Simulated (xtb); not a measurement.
# C2H9BNSi− (SMILES C=C[BH2-]N[SiH3]) at GFN0-xTB

What is the energy change on altering one bond length of C2H9BNSi− at GFN0-xTB? 

The calculation is run with xtb 6.7.1.

3 further runs of the same task are left out: 3 set aside as unsound or not needed.

### Step 1. The system as given

The species is C2H9BNSi− (14 atoms), meant as a singlet with charge -1. As SMILES, `C=C[BH2-]N[SiH3]`. The coordinates come from a GFN2-xTB relaxation. This is one conformer, not always the lowest.

Bond lengths: C1–C2 1.324 Å, C2–B3 1.616 Å, B3–N4 1.569 Å, N4–Si5 1.677 Å, C1–H6 1.091 Å, C1–H7 1.082 Å, C2–H8 1.094 Å, B3–H9 1.216 Å, B3–H10 1.216 Å, N4–H11 1.010 Å, Si5–H12 1.476 Å, Si5–H13 1.496 Å, Si5–H14 1.491 Å. Some angles: C1–C2–B3 128.1°, C2–B3–N4 108.6°, B3–N4–Si5 127.0°, C1–C2–H8 116.3°, B3–C2–H8 115.6°, C2–C1–H6 124.3°, C2–C1–H7 121.2°, C2–B3–H9 111.8°, C2–B3–H10 108.9°, N4–B3–H9 108.1°.

### Step 2. Energy and gradient at GFN0-xTB

Input file mol.xyz:

```xyz
14

C     -1.31197     0.02984     2.30983
C     -0.58284     0.26646     1.23030
B      0.47235    -0.71835     0.50249
N      0.23870    -0.64433    -1.04766
Si     0.81141     0.52984    -2.09965
H     -1.99689     0.75053     2.75979
H     -1.25835    -0.91972     2.82541
H     -0.70268     1.25275     0.77183
H      0.32709    -1.87470     0.85113
H      1.60030    -0.32924     0.73641
H     -0.65389    -1.05330    -1.28437
H      2.28714     0.55305    -2.12495
H      0.42317     1.96752    -1.95522
H      0.34644     0.18965    -3.47535
```

Command:

```console
$ xtb mol.xyz --gfn 0 --chrg -1 --grad > out.txt
```

What it wrote:

```text
* xtb version 6.7.1
[...]
          :  # basis functions                  44          :
[...]
          :  # electrons                        30          :
[...]
 Zeroth order Hamiltonian       ...        0 min,  0.000 sec ( 11.358%)
[...]
         ::                     SUMMARY                     ::
         :::::::::::::::::::::::::::::::::::::::::::::::::::::
         :: total energy             -16.832808159687 Eh    ::
         :: gradient norm              0.053738330832 Eh/a0 ::
         :: HOMO-LUMO gap              4.669331465744 eV    ::
         ::.................................................::
         :: H0 energy                -15.773703662660 Eh    ::
         :: repulsion energy           0.215515588003 Eh    ::
         :: electrostat energy        -1.244609454476 Eh    ::
         :: -> Gsolv                   0.000000000000 Eh    ::
         ::    -> Gsasa                0.000000000000 Eh    ::
         ::    -> Gshift               0.000000000000 Eh    ::
         :: dispersion energy         -0.004412823098 Eh    ::
         :: short-range corr.         -0.025597807456 Eh    ::
         :: add. restraining           0.000000000000 Eh    ::
         :: total charge              -1.000000000000 e     ::
         :::::::::::::::::::::::::::::::::::::::::::::::::::::
[...]
        15        2.0000           -0.4304505             -11.7132 (HOMO)
        16                         -0.2588558              -7.0438 (LUMO)
[...]
     #   Z          covCN         q      C6AA      α(0)
     1   6 C        2.831    -0.456    44.138    10.852
     2   6 C        2.798    -0.037    30.502     9.019
     3   5 B        3.572    -0.051    36.888     9.817
     4   7 N        2.510    -1.023    51.984    10.791
     5  14 Si       3.569     0.649   133.558    21.456
     6   1 H        0.924     0.051     2.310     2.377
     7   1 H        0.925     0.071     2.077     2.254
     8   1 H        0.924     0.036     2.500     2.473
     9   1 H        0.917     0.033     2.542     2.494
    10   1 H        0.918     0.034     2.526     2.486
    11   1 H        0.862     0.304     0.700     1.310
    12   1 H        0.915    -0.195    10.444     5.055
    13   1 H        0.908    -0.207    11.335     5.267
    14   1 H        0.909    -0.211    11.657     5.341
[...]
     #   Z sym  total        # sym  WBO       # sym  WBO       # sym  WBO
 ---------------------------------------------------------------------------
     1   6 C    3.991 --     2 C    2.008     7 H    0.975     6 H    0.974
     2   6 C    3.853 --     1 C    2.008     8 H    0.971     3 B    0.868
     3   5 B    3.341 --     2 C    0.868     9 H    0.859    10 H    0.843
                             4 N    0.704
     4   7 N    2.857 --     5 Si   1.162    11 H    0.951     3 B    0.704
     5  14 Si   3.924 --     4 N    1.162    12 H    0.896    13 H    0.893
                            14 H    0.889
     6   1 H    0.988 --     1 C    0.974
     7   1 H    0.990 --     1 C    0.975
     8   1 H    0.993 --     2 C    0.971
     9   1 H    0.866 --     3 B    0.859
    10   1 H    0.876 --     3 B    0.843
    11   1 H    0.973 --     4 N    0.951
[...]
          | TOTAL ENERGY              -16.832808159687 Eh   |
          | GRADIENT NORM               0.053738330832 Eh/α |
          | HOMO-LUMO GAP               4.669331465744 eV   |
           -------------------------------------------------
[...]
```

Standard error:

```text
normal termination of xtb
```

It took 0.048 s on 1 thread of Intel Xeon Platinum 8259CL at 2.50GHz (Skylake/Cascade Lake), shared host.

### Step 3. The distorted shape

Input file xtb.inp:

```
$chrg -1
$spin 0
$end
```

Input file geom.xyz:

```xyz
14
start
C     -1.59833900    -0.55727400     2.83585100
C     -0.86920900    -0.32065400     1.75632100
B      0.18598100    -1.30546400     1.02851100
N     -0.04766900    -1.23144400    -0.52163900
Si     0.81141000     0.52984000    -2.09965000
H     -2.28325900     0.16341600     3.28581100
H     -1.54471900    -1.50683400     3.35143100
H     -0.98904900     0.66563600     1.29785100
H      0.04072100    -2.46181400     1.37715100
H      1.31393100    -0.91635400     1.26243100
H     -0.94025900    -1.64041400    -0.75834900
H      2.28714000     0.55305000    -2.12495000
H      0.42317000     1.96752000    -1.95522000
H      0.34644000     0.18965000    -3.47535000
```

Command:

```console
$ xtb geom.xyz --gfn0 --grad -I xtb.inp > run.log 2> xtb.err
```

What it wrote:

```text
* xtb version 6.7.1
[...]
[WARNING] Please study the warnings concerning your input carefully
-1- prog_main_parseArguments: The use of '--gfn0' is discouraged, please use '--gfn 0' next time
########################################################################
[...]
          :  # basis functions                  44          :
[...]
          :  # electrons                        30          :
[...]
 Zeroth order Hamiltonian       ...        0 min,  0.001 sec ( 12.833%)
[...]
         ::                     SUMMARY                     ::
         :::::::::::::::::::::::::::::::::::::::::::::::::::::
         :: total energy             -16.793452116979 Eh    ::
         :: gradient norm              0.053522765966 Eh/a0 ::
         :: HOMO-LUMO gap              3.002259205351 eV    ::
         ::.................................................::
         :: H0 energy                -15.701025230172 Eh    ::
         :: repulsion energy           0.192050949288 Eh    ::
         :: electrostat energy        -1.255024304205 Eh    ::
         :: -> Gsolv                   0.000000000000 Eh    ::
         ::    -> Gsasa                0.000000000000 Eh    ::
         ::    -> Gshift               0.000000000000 Eh    ::
         :: dispersion energy         -0.004240361381 Eh    ::
         :: short-range corr.         -0.025213170508 Eh    ::
         :: add. restraining           0.000000000000 Eh    ::
         :: total charge              -1.000000000000 e     ::
         :::::::::::::::::::::::::::::::::::::::::::::::::::::
[...]
        15        2.0000           -0.4228048             -11.5051 (HOMO)
        16                         -0.3124738              -8.5028 (LUMO)
[...]
     #   Z          covCN         q      C6AA      α(0)
     1   6 C        2.831    -0.455    44.101    10.848
     2   6 C        2.798    -0.030    30.327     8.993
     3   5 B        3.557    -0.034    36.587     9.789
     4   7 N        1.856    -1.006    55.601    11.093
     5  14 Si       2.899     0.529   195.904    29.930
     6   1 H        0.924     0.058     2.220     2.330
     7   1 H        0.925     0.077     2.015     2.220
     8   1 H        0.924     0.046     2.377     2.411
     9   1 H        0.917     0.037     2.497     2.472
    10   1 H        0.918     0.048     2.344     2.395
    11   1 H        0.860     0.344     0.596     1.210
    12   1 H        0.915    -0.200    10.805     5.141
    13   1 H        0.908    -0.206    11.296     5.258
    14   1 H        0.909    -0.206    11.303     5.259
[...]
     #   Z sym  total        # sym  WBO       # sym  WBO       # sym  WBO
 ---------------------------------------------------------------------------
     1   6 C    3.991 --     2 C    2.008     7 H    0.975     6 H    0.974
     2   6 C    3.853 --     1 C    2.008     8 H    0.973     3 B    0.866
     3   5 B    3.369 --     2 C    0.866     9 H    0.857    10 H    0.852
                             4 N    0.750
     4   7 N    2.137 --    11 H    0.983     3 B    0.750     5 Si   0.347
     5  14 Si   3.076 --    12 H    0.903    14 H    0.900    13 H    0.898
                             4 N    0.347
     6   1 H    0.988 --     1 C    0.974
     7   1 H    0.990 --     1 C    0.975
     8   1 H    0.995 --     2 C    0.973
     9   1 H    0.868 --     3 B    0.857
    10   1 H    0.881 --     3 B    0.852
    11   1 H    0.989 --     4 N    0.983
[...]
          | TOTAL ENERGY              -16.793452116979 Eh   |
          | GRADIENT NORM               0.053522765966 Eh/α |
          | HOMO-LUMO GAP               3.002259205351 eV   |
           -------------------------------------------------
[...]
```

Standard error:

```text
normal termination of xtb
```

It took 0.052 s on 1 thread of Intel Xeon Platinum 8259CL at 2.50GHz (Skylake/Cascade Lake), shared host.

### Step 4. Outcome

Level: GFN0-xTB.

```
                                                          quantity          value
                                         first shape: total energy   -16.83281 Eh
                                          first shape: HOMO energy      -11.71 eV
                                          first shape: LUMO energy       -7.04 eV
                                        first shape: HOMO–LUMO gap        4.67 eV
                                    first shape: dispersion energy  -11.59 kJ/mol
                             first shape: largest force on an atom     1.940 eV/Å
                       first shape: mean polarisability (D4 model)     91.0 bohr³
                                     distorted shape: total energy   -16.79345 Eh
                                      distorted shape: HOMO energy      -11.51 eV
                                      distorted shape: LUMO energy       -8.50 eV
                                    distorted shape: HOMO–LUMO gap        3.00 eV
                                distorted shape: dispersion energy  -11.13 kJ/mol
                         distorted shape: largest force on an atom     1.432 eV/Å
                   distorted shape: mean polarisability (D4 model)     99.3 bohr³
energy change with the N4–Si5 bond stretched from 1.677 to 2.516 Å       1.071 eV
```

With the N4–Si5 bond stretched from 1.677 to 2.516 Å the energy rises by 1.07 eV (103 kJ/mol). The first shape isn't relaxed at this level, so the change isn't measured from a minimum. The largest force (first shape) is 1.94 eV/Å: the shape isn't a stationary point for this species at this level.
